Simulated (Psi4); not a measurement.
# wB97M-V/cc-pVDZ run of C2H6Se (dimethyl selenide)

Aim: the energy change on altering one bond length of C2H6Se (dimethyl selenide) at wB97M-V/cc-pVDZ, from 2 runs. 

The results are computed with Psi4 1.11.

## 1. The system as given

C2H6Se: 9 atoms, total charge 0, spin state singlet. SMILES: `C[Se]C`. The coordinates come from a PBE0-D4/def2-TZVP relaxation.

Bond lengths: C1–Se2 1.940 Å, Se2–C3 1.940 Å, C1–H4 1.090 Å, C1–H5 1.089 Å, C1–H6 1.090 Å, C3–H7 1.090 Å, C3–H8 1.090 Å, C3–H9 1.089 Å. Some angles: C1–Se2–C3 96.9°, Se2–C1–H4 110.4°, Se2–C1–H5 107.0°, Se2–C1–H6 110.4°, Se2–C3–H7 110.4°, Se2–C3–H8 110.4°, Se2–C3–H9 107.0°, H4–C1–H5 109.3°, H4–C1–H6 110.4°, H5–C1–H6 109.3°.

## 2. A single-point energy at wB97M-V/cc-pVDZ

calc.in reads:

```
memory 1600 MB

molecule system {
  0 1
  C     -1.12325321     1.26309294    -2.15050833
  Se     2.14880758     1.07657697    -0.50682455
  C      1.18240164    -1.27140774     2.13803614
  H     -1.68676954    -0.59299606    -2.84063631
  H     -0.92483197     2.54980746    -3.74543718
  H     -2.53790219     2.00443250    -0.85113265
  H     -0.29895467    -0.45769167     3.31420168
  H      0.55104414    -3.05285255     1.32110753
  H      2.85632104    -1.60664515     3.28869037
  units bohr
  symmetry c1
}

set {
  basis cc-pVDZ
  puream true
  e_convergence 1e-09
  d_convergence 1e-08
  scf_type pk
  dft_radial_points 99
  dft_spherical_points 590
}

energy('wb97m-v')
print_variables()
```

Command:

```
$ psi4 -i calc.in -o calc.out -n 1
```

calc.out:

```text
[...]
  Running in c1 symmetry.
[...]
  Nuclear repulsion =  187.068899508428473
[...]
  Multiplicity = 1
[...]
  Nalpha       = 26
  Nbeta        = 26
[...]
    Number of basis functions: 85
[...]
   @RKS iter   1: -2480.83803542446776   -2.69149e+00   1.02672e-02 ADIIS/DIIS
[...]
   @RKS iter  10: -2481.14521985283864   -2.81943e-11   7.58218e-09 DIIS
[...]
    Orbital Energies [Eh]
    ---------------------
    Doubly Occupied:
       1A   -454.538452     2A    -58.390825     3A    -52.320052
       4A    -52.319061     5A    -52.316732     6A    -10.374389
       7A    -10.374372     8A     -8.007290     9A     -5.912009
      10A     -5.907636    11A     -5.897529    12A     -2.229979
      13A     -2.229386    14A     -2.220988    15A     -2.217568
      16A     -2.216023    17A     -0.891367    18A     -0.815203
      19A     -0.704730    20A     -0.534516    21A     -0.533315
      22A     -0.514450    23A     -0.506320    24A     -0.437115
      25A     -0.392144    26A     -0.296134
[...]
  @RKS Final Energy: -2481.14521985283864
   => Energetics <=
    Nuclear Repulsion Energy =            187.0688995084284727
    One-Electron Energy =               -3821.9154735282158981
    Two-Electron Energy =                1231.9560493467361084
    DFT Exchange-Correlation Energy =     -78.4662905077049260
    Empirical Dispersion Energy =           0.0000000000000000
    VV10 Nonlocal Energy =                  0.2115953279175728
    Total Energy =                      -2481.1452198528386361
[...]
 Multipole Moments:
 ------------------------------------------------------------------------------------
     Multipole            Electronic (a.u.)      Nuclear  (a.u.)        Total (a.u.)
 ------------------------------------------------------------------------------------
 L = 1.  Multiply by 2.5417464519 to convert [e a0] to [Debye]
 Dipole X            :          8.7215905           -9.1958006           -0.4742100
 Dipole Y            :          4.4475468           -4.6893379           -0.2417911
 Dipole Z            :         -2.0602413            2.1722450            0.1120037
 Magnitude           :                                                    0.5439512
[...]
```

Wall time 2.9 min (1 thread of Intel Xeon Platinum 8488C (Sapphire Rapids), shared host); peak memory 1.3 GiB.

## 3. The distorted shape

job.py reads:

```python
import psi4

psi4.set_memory(1600000000)
psi4.set_num_threads(1)
psi4.set_output_file('output.dat', False)

mol = psi4.geometry("""
0 1
C     -0.646897     0.327971    -0.716026
Se     1.084603     0.229271     0.153774
C      0.573203    -1.013229     1.553374
H     -0.945097    -0.654229    -1.081226
H     -0.489400     1.349300    -1.982000
H     -1.395497     0.720271    -0.028426
H     -0.210697    -0.582629     2.175774
H      0.239103    -1.955929     1.121074
H      1.459003    -1.190629     2.162274
symmetry c1
no_reorient
no_com
""")

psi4.set_options({
    'basis': 'cc-pVDZ',
    'reference': 'rks',
    'puream': True,
    'e_convergence': 1e-09,
    'd_convergence': 1e-08,
    'scf_type': 'pk',
    'dft_radial_points': 99,
    'dft_spherical_points': 590,
})

e, wfn = psi4.energy('wb97m-v', molecule=mol, return_wfn=True)
print('E =', round(e, 9))
```

Command:

```
$ python job.py
```

output.dat:

```text
[...]
  Running in c1 symmetry.
[...]
  Nuclear repulsion =  184.855823223406190
[...]
  Multiplicity = 1
[...]
  Nalpha       = 26
  Nbeta        = 26
[...]
    Number of basis functions: 85
[...]
   @RKS iter   1: -2480.73931754230671   -2.80434e+00   1.03669e-02 DIIS/ADIIS
[...]
   @RKS iter  11: -2481.06956427859541   -3.00133e-11   7.61844e-09 DIIS
[...]
    Orbital Energies [Eh]
    ---------------------
    Doubly Occupied:
       1A   -454.543031     2A    -58.395308     3A    -52.324597
       4A    -52.323543     5A    -52.321166     6A    -10.413280
       7A    -10.378155     8A     -8.011754     9A     -5.916602
      10A     -5.912121    11A     -5.901794    12A     -2.234566
      13A     -2.233959    14A     -2.225385    15A     -2.221898
      16A     -2.220312    17A     -0.891306    18A     -0.805372
      19A     -0.701240    20A     -0.538593    21A     -0.527440
      22A     -0.511516    23A     -0.481641    24A     -0.409992
      25A     -0.391140    26A     -0.299411
[...]
  @RKS Final Energy: -2481.06956427859541
   => Energetics <=
    Nuclear Repulsion Energy =            184.8558232234061904
    One-Electron Energy =               -3817.3229291265256506
    Two-Electron Energy =                1229.5499970650666910
    DFT Exchange-Correlation Energy =     -78.3638809656908677
    Empirical Dispersion Energy =           0.0000000000000000
    VV10 Nonlocal Energy =                  0.2114255251479621
    Total Energy =                      -2481.0695642785954078
[...]
 Multipole Moments:
 ------------------------------------------------------------------------------------
     Multipole            Electronic (a.u.)      Nuclear  (a.u.)        Total (a.u.)
 ------------------------------------------------------------------------------------
 L = 1.  Multiply by 2.5417464519 to convert [e a0] to [Debye]
 Dipole X            :        -66.7467015           66.3138024           -0.4328991
 Dipole Y            :         -2.9310471            2.5885865           -0.3424605
 Dipole Z            :        -23.5870470           23.8481056            0.2610586
 Magnitude           :                                                    0.6106000
[...]
```

Standard output:

```text
E = -2481.069564279
```

It took 2.9 min on 1 thread of Intel Xeon Platinum 8488C (Sapphire Rapids), shared host; peak memory 1.3 GiB.

## 4. Results

Level: wB97M-V/cc-pVDZ.

| quantity | value |
| --- | --- |
| first shape: total energy | -2481.14522 Eh |
| first shape: dipole moment | 1.38 D |
| first shape: HOMO energy | -8.06 eV |
| first shape: LUMO energy | 2.89 eV |
| first shape: HOMO–LUMO gap | 10.95 eV |
| distorted shape: total energy | -2481.06956 Eh |
| distorted shape: dipole moment | 1.55 D |
| distorted shape: HOMO energy | -8.15 eV |
| distorted shape: LUMO energy | 1.62 eV |
| distorted shape: HOMO–LUMO gap | 9.77 eV |
| energy change with the C1–H5 bond stretched from 1.089 to 1.634 Å | 2.059 eV |

**Reading.** With the C1–H5 bond stretched from 1.089 to 1.634 Å the energy rises by 2.06 eV (199 kJ/mol). The first shape isn't relaxed at this level, so the change isn't measured from a minimum.
